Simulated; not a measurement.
# LaW3F: a trial structure relaxed

Where does this trial cell of LaW3F go when cell and atoms are let free?

Method: DFT PBE, scalar-relativistic, plane waves, PAW.

1 further run of the same task is left out (set aside as unsound or not needed).

### 1 The structure to begin with

Symmetry: Pm-3m, No. 221, cubic system. The conventional cell has a = 4.246 Å, b = 4.246 Å, c = 4.246 Å, α = 90.00°, β = 90.00°, γ = 90.00°. La (site symmetry m-3m) is surrounded by 12 W at 3.00 Å. W (site symmetry 4/mmm) has 2 F at 2.12 Å as nearest neighbours. F (site symmetry m-3m) is surrounded by 6 W at 2.12 Å.

Structure file:

```cif
data_structure
_symmetry_space_group_name_H-M 'Pm-3m'
_symmetry_Int_Tables_number 221
_cell_length_a 4.2458
_cell_length_b 4.2458
_cell_length_c 4.2458
_cell_angle_alpha 90.000
_cell_angle_beta 90.000
_cell_angle_gamma 90.000
_cell_volume 76.54
loop_
_atom_site_label
_atom_site_type_symbol
_atom_site_symmetry_multiplicity
_atom_site_Wyckoff_symbol
_atom_site_fract_x
_atom_site_fract_y
_atom_site_fract_z
_atom_site_occupancy
La1 La 1 b 0.50000 0.50000 0.50000 1
W1 W 3 d 0.00000 0.00000 0.50000 1
F1 F 1 a 0.00000 0.00000 0.00000 1
```

The cell is invented: species swapped into a database cell of TiCdO3 (Pm-3m, No. 221), with La on the Ti sites, F on the Cd sites and W on the O sites. The dimensions are guesses.

### 2 Probe: one point on a coarse mesh

Input file input.yaml:

```yaml
crystal:
  lattice:
    - [4.24580566, 0.0, 0.0]
    - [0.0, 4.24580566, 0.0]
    - [0.0, 0.0, 4.24580566]
  atoms:
    - { symbol: La, position: [0.5, 0.5, 0.5] }
    - { symbol: W, position: [0.0, 0.0, 0.5] }
    - { symbol: W, position: [0.5, 0.0, 0.0] }
    - { symbol: W, position: [0.0, 0.5, 0.0] }
    - { symbol: F, position: [0.0, 0.0, 0.0] }
basis:
  ecutwfc: 420
kpoints:
  mp_grid: { grid: [4, 4, 4] }
hamiltonian:
  xc: pbe
scf:
  occupations: { method: gaussian, width: 0.1 }
  lower_state_search: "off"
output:
  forces: true
  stress: true
  eigenvalues: true
```

On the command line:

```console
> dft run input.yaml --threads 1 --pin off --max-ram 2048MiB --backend cpu --events-out ev --progress --plain --runs-dir out
```

Output, cut to the lines that bear on the results:

```text
Warning: RAYON_NUM_THREADS=1 ignored (pool sized by the plan → 1); use --threads N
[...]
Pseudopotentials: kind: paw
Pseudopotential: La, paw, valence charge 11, recommended cutoff 420 eV (normal), La.paw
Pseudopotential: W, paw, valence charge 14, recommended cutoff 420 eV (normal), W.paw
Pseudopotential: F, paw, valence charge 7, recommended cutoff 420 eV (normal), F.paw
Functional definition: PBE
[...]
Crystal: 5 atoms, lattice volume = 76.539 Å³
Basis set: ecut = 420 eV, 1503 PW (Γ), exchange–correlation on 60×60×60 points (8 copies of the dense FFT grid, shifted against one another)
Bands: 36, of which v1, the nominal top of the filled ones, is band 30 counted from 1 (29 counted from 0)
Symmetry: 48 space group operations
[...]
SCF converged after 7 iterations
Free energy (F): -38203.216655 eV
[...]
E sigma→0 (E₀):  -38203.196857 eV
Entropy (-TS):   -0.039596 eV (-7.919 meV/atom)
Fermi energy:    20.746435 eV
[...]
--- Forces (eV/Å), atoms counted from 1 ---
  atom   1  La     0.00000000     0.00000000    -0.00000000
  atom   2  W      0.00000000    -0.00000000     0.00000000
  atom   3  W     -0.00000000    -0.00000000     0.00000000
  atom   4  W      0.00000000     0.00000000    -0.00000000
  atom   5  F     -0.00000000    -0.00000000     0.00000000
[...]
--- Stress (GPa, compression-positive) ---
       32.316782       0.000000       0.000000
       -0.000000      32.316782       0.000000
       -0.000000       0.000000      32.316782
  P = ⅓ Tr σ = 32.3168 GPa (323.168 kbar)
--- Band table (eV; the first three rows and the last of 10) ---
[...]
```

Wall time 1.9 s (1 thread of Arm Neoverse V2, shared host); peak memory 0.34 GiB.

From the probe: pressure 32.3 GPa, largest force 0.00 eV/Å, gap on this mesh none (metal). A guess like this is first relaxed loosely on the coarse mesh.

(Continued in part 2 of 3.)
